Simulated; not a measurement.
# C2H8N2Si: geometry optimisation in Python

The task is a geometry optimisation, for C2H8N2Si.

Computed with an electronic-structure code, driven from Python. Level of theory: r2SCAN+D3(BJ)/def2-SVP.

### Step 1. The system

Bond lengths: C1–Si2 1.786 Å, Si2–C3 1.916 Å, C3–N4 1.203 Å, C3–N5 1.400 Å, C1–H6 1.155 Å, C1–H7 1.108 Å, C1–H8 1.057 Å, Si2–H9 1.532 Å, Si2–H10 1.491 Å, N4–H11 0.995 Å, N5–H12 1.038 Å, N5–H13 0.978 Å. Angles (14 of 19 angles, heavy atoms first): C1–Si2–C3 111.0°, Si2–C3–N4 121.3°, Si2–C3–N5 118.8°, N4–C3–N5 119.9°, C1–Si2–H9 110.3°, C1–Si2–H10 110.5°, C3–Si2–H9 111.8°, C3–Si2–H10 108.8°, Si2–C1–H6 112.7°, Si2–C1–H7 113.0°, Si2–C1–H8 114.5°, C3–N4–H11 117.4°, C3–N5–H12 117.6°, C3–N5–H13 114.6°.

The script holds or builds the structure itself.

### Step 2. The code

The input, opt_c2h8n2si.py:

```python
"""Relax the C2H8N2Si molecule."""

import logging
import sys

import dft as az
import numpy as np
import pandas as pd

logging.basicConfig(stream=sys.stdout, format="[%(levelname)s] %(message)s")
logger = logging.getLogger("run")
logger.setLevel(logging.INFO)

GEOMETRY = """
C    -1.59820    1.28010    0.14370
Si    0.04410    0.76390    0.62050
C     0.47790   -0.93670   -0.14760
N    -0.37750   -1.74410   -0.40190
N     1.82180   -1.24420   -0.39090
H    -1.86950    2.32880    0.54500
H    -1.71500    1.39260   -0.95240
H    -2.37310    0.64850    0.48720
H     0.17420    0.74990    2.14730
H     1.05520    1.76440    0.17300
H    -0.08290   -2.63050   -0.74510
H     2.49900   -0.45820   -0.40990
H     1.96440   -1.94930   -1.05400
"""


def main() -> None:
    mol = az.Crystal.molecule()
    for line in GEOMETRY.strip().splitlines():
        symbol, *xyz = line.split()
        mol = mol.atom(symbol, [float(v) for v in xyz])

    job = (
        mol.calculation()
        .basis(gaussian="def2-SVP")
        .functional("r2SCAN", dispersion="d3bj")
    )
    symbols = [site.symbol for site in mol.cartesian_sites]
    start = np.array([site.position_ang for site in mol.cartesian_sites], dtype=float)
    def progress(event):
        if event["event"] == "relax_step":
            row = event["data"]
            logger.info(f"step {row['step']:3d}  E = {row['lagrangian_ev']:.6f} eV  largest force component {row['allowed_force_max_ev_ang']:.4f} eV/A")


    report = job.relax(force_tolerance=0.01, max_steps=100).session().plan().execute(on_event=progress).report
    end = np.array(report["positions_ang"])

    for key in ("converged", "free_energy_ev", "reference_energy_ev", "n_frozen", "n_occupied", "n_virtual"):
        logger.info(f"{key:22s} {report[key]}")

    logger.info("final positions (A) and the move of each atom")
    for symbol, xyz, old in zip(symbols, end, start):
        logger.info(f"{symbol:2s} {xyz[0]:10.5f} {xyz[1]:10.5f} {xyz[2]:10.5f}   {np.linalg.norm(xyz - old):7.4f}")

    charges = report["charge_distribution"]
    table = pd.DataFrame({"atom": symbols, "mulliken": charges["mulliken_charges_e"], "lowdin": charges["lowdin_charges_e"]})
    print(table.round(3).to_string())
    print("dipole (e A):", np.round(charges["dipole_moment_e_ang"], 4) + 0.0)
    with open("c2h8n2si_opt.xyz", "w") as handle:
        handle.write(f"{len(symbols)}\nrelaxed C2H8N2Si\n")
        handle.writelines(f"{s:2s} {x:11.6f} {y:11.6f} {z:11.6f}\n" for s, (x, y, z) in zip(symbols, end))


if __name__ == "__main__":
    main()
```

### Step 3. The input behind the calls

The engine receives this input:

```yaml
crystal:
  periodic: [false, false, false]
  atoms:
    - { symbol: C, position_ang: [-1.5982, 1.2801, 0.1437] }
    - { symbol: Si, position_ang: [0.0441, 0.7639, 0.6205] }
    - { symbol: C, position_ang: [0.4779, -0.9367, -0.1476] }
    - { symbol: "N", position_ang: [-0.3775, -1.7441, -0.4019] }
    - { symbol: "N", position_ang: [1.8218, -1.2442, -0.3909] }
    - { symbol: H, position_ang: [-1.8695, 2.3288, 0.545] }
    - { symbol: H, position_ang: [-1.715, 1.3926, -0.9524] }
    - { symbol: H, position_ang: [-2.3731, 0.6485, 0.4872] }
    - { symbol: H, position_ang: [0.1742, 0.7499, 2.1473] }
    - { symbol: H, position_ang: [1.0552, 1.7644, 0.173] }
    - { symbol: H, position_ang: [-0.0829, -2.6305, -0.7451] }
    - { symbol: H, position_ang: [2.499, -0.4582, -0.4099] }
    - { symbol: H, position_ang: [1.9644, -1.9493, -1.054] }
basis:
  gaussian:
    orbitals: def2-SVP
hamiltonian:
  xc: r2scan
  dispersion: d3bj
relax:
  f_tol: 0.01
  max_steps: 100
```

### Step 4. Launch

On the command line:

```console
python opt_c2h8n2si.py
```

The log of the run:

```text
DeckWarning: the engine holds no damping parameters fitted to this dispersion correction and functional, so the run takes those fitted to r2scan beside the three-body term, which d3bj leaves out (hamiltonian.dispersion, under Limitations)
[INFO] step   1  E = -13051.350940 eV  largest force component 6.3532 eV/A
[INFO] step   2  E = -13051.893636 eV  largest force component 1.6584 eV/A
[INFO] step   3  E = -13051.976851 eV  largest force component 0.4737 eV/A
[INFO] step   4  E = -13051.968464 eV  largest force component 0.7812 eV/A
[INFO] step   5  E = -13051.996822 eV  largest force component 0.1031 eV/A
[INFO] step   6  E = -13051.999910 eV  largest force component 0.0803 eV/A
[INFO] step   7  E = -13052.001193 eV  largest force component 0.0284 eV/A
[INFO] step   8  E = -13052.001712 eV  largest force component 0.0277 eV/A
[INFO] step   9  E = -13052.001916 eV  largest force component 0.0182 eV/A
[INFO] step  10  E = -13052.002088 eV  largest force component 0.0176 eV/A
[INFO] step  11  E = -13052.002159 eV  largest force component 0.0388 eV/A
[INFO] step  12  E = -13052.002273 eV  largest force component 0.0122 eV/A
[INFO] step  13  E = -13052.002303 eV  largest force component 0.0131 eV/A
[INFO] step  14  E = -13052.002331 eV  largest force component 0.0070 eV/A
[INFO] converged              True
[INFO] free_energy_ev         -13052.00234199857
[INFO] reference_energy_ev    -13051.921563780941
[INFO] n_frozen               0
[INFO] n_occupied             [24, 24]
[INFO] n_virtual              [90, 90]
[INFO] final positions (A) and the move of each atom
[INFO] C    -1.61756    1.31060    0.09834    0.0580
[INFO] Si    0.09823    0.80358    0.63394    0.0684
[INFO] C     0.50508   -0.88945   -0.14896    0.0545
[INFO] N    -0.50281   -1.68505   -0.24499    0.2093
[INFO] N     1.81166   -1.16888   -0.46636    0.1071
[INFO] H    -1.99269    2.18106    0.65786    0.2230
[INFO] H    -1.63614    1.54847   -0.97650    0.1763
[INFO] H    -2.28819    0.45315    0.26408    0.3085
[INFO] H     0.19895    0.66649    2.11986    0.0912
[INFO] H     1.14554    1.79421    0.21091    0.1024
[INFO] H    -0.22536   -2.59974   -0.63347    0.1836
[INFO] H     2.48449   -0.41656   -0.54834    0.1453
[INFO] H     2.03920   -2.03267   -0.95148    0.1518
   atom  mulliken  lowdin
0     C    -0.342  -0.123
1    Si     0.514   0.355
2     C    -0.192  -0.283
3     N    -0.230  -0.004
4     N    -0.146   0.156
5     H     0.071   0.017
6     H     0.072   0.021
7     H     0.095   0.024
8     H    -0.075  -0.077
9     H    -0.115  -0.095
10    H     0.084  -0.015
11    H     0.140   0.014
12    H     0.122   0.011
dipole (e A): [ 0.5077 -0.0121 -0.2869]
```

(Warnings from the package without file and line.)

Wall time 81 s (1 thread of AMD EPYC 7B13 (Zen 3), shared host); peak memory 0.29 GiB.

It wrote c2h8n2si_opt.xyz:

```xyz
13
relaxed C2H8N2Si
C    -1.617560    1.310598    0.098344
Si    0.098233    0.803577    0.633943
C     0.505080   -0.889447   -0.148959
N    -0.502809   -1.685047   -0.244993
N     1.811659   -1.168882   -0.466356
H    -1.992690    2.181064    0.657865
H    -1.636145    1.548466   -0.976505
H    -2.288192    0.453146    0.264076
H     0.198948    0.666490    2.119863
H     1.145541    1.794213    0.210912
H    -0.225361   -2.599743   -0.633469
H     2.484494   -0.416563   -0.548342
H     2.039201   -2.032672   -0.951479
```

### Step 5. Size and end state of the run

From the engine's report, whether the script printed it or not:

| item | value |
| --- | --- |
| SCF cycles in all | 130 |
| orbitals | 114 |
| total energy (eV) | -13052.00234 |

### Step 6. How the relaxation went

The steps of the relaxation:

| step | E - E(step 1) (eV) | largest force component (eV/Å) |
| --- | --- | --- |
| 1 | 0.0000 | 6.3532 |
| 2 | -0.5427 | 1.6584 |
| 3 | -0.6259 | 0.4737 |
| 4 | -0.6175 | 0.7812 |
| 5 | -0.6459 | 0.1031 |
| 6 | -0.6490 | 0.0803 |
| 7 | -0.6503 | 0.0284 |
| 8 | -0.6508 | 0.0277 |
| 9 | -0.6510 | 0.0182 |
| 10 | -0.6511 | 0.0176 |
| 11 | -0.6512 | 0.0388 |
| 12 | -0.6513 | 0.0122 |
| 13 | -0.6514 | 0.0131 |
| 14 | -0.6514 | 0.0070 |

Step 1 is the start. Step 4 was tried and not accepted.

Before: Bond lengths: C1–Si2 1.786 Å, Si2–C3 1.916 Å, C3–N4 1.203 Å, C3–N5 1.400 Å, C1–H6 1.155 Å, C1–H7 1.108 Å, C1–H8 1.057 Å, Si2–H9 1.532 Å, Si2–H10 1.491 Å, N4–H11 0.995 Å, N5–H12 1.038 Å, N5–H13 0.978 Å. Angles (14 of 19 angles, heavy atoms first): C1–Si2–C3 111.0°, Si2–C3–N4 121.3°, Si2–C3–N5 118.8°, N4–C3–N5 119.9°, C1–Si2–H9 110.3°, C1–Si2–H10 110.5°, C3–Si2–H9 111.8°, C3–Si2–H10 108.8°, Si2–C1–H6 112.7°, Si2–C1–H7 113.0°, Si2–C1–H8 114.5°, C3–N4–H11 117.4°, C3–N5–H12 117.6°, C3–N5–H13 114.6°.

After: Bond lengths: C1–Si2 1.868 Å, Si2–C3 1.909 Å, C3–N4 1.288 Å, C3–N5 1.373 Å, C1–H6 1.101 Å, C1–H7 1.101 Å, C1–H8 1.101 Å, Si2–H9 1.496 Å, Si2–H10 1.502 Å, N4–H11 1.032 Å, N5–H12 1.013 Å, N5–H13 1.016 Å. Angles (14 of 19 angles, heavy atoms first): C1–Si2–C3 108.6°, Si2–C3–N4 114.3°, Si2–C3–N5 118.6°, N4–C3–N5 127.0°, C1–Si2–H9 111.8°, C1–Si2–H10 112.4°, C3–Si2–H9 108.2°, C3–Si2–H10 108.7°, Si2–C1–H6 112.5°, Si2–C1–H7 110.7°, Si2–C1–H8 107.8°, C3–N4–H11 111.4°, C3–N5–H12 120.0°, C3–N5–H13 119.7°.

### Step 7. Summary of results

| quantity | value |
| --- | --- |
| total energy | -13052.0023 eV |
| dipole moment | 2.80 D |
| moves of the relaxation | 12 |
| energy gained | 0.651 eV |
| last largest force component | 0.0070 eV/Å |

The relaxation took 12 moves; the largest shift is 0.308 Å, of atom 8 (H). Caveats:
- The end point is the stationary point reached from this start; no frequency run checks that it is a minimum, and the basis set is modest.
- The Löwdin charges here are taken after orthogonalising the functions within each atom; they differ from plain Löwdin charges, and their signs can be unphysical.
- Total less reference energy is the dispersion correction.
- A dispersion term here runs with damping parameters fitted for another variant or functional.
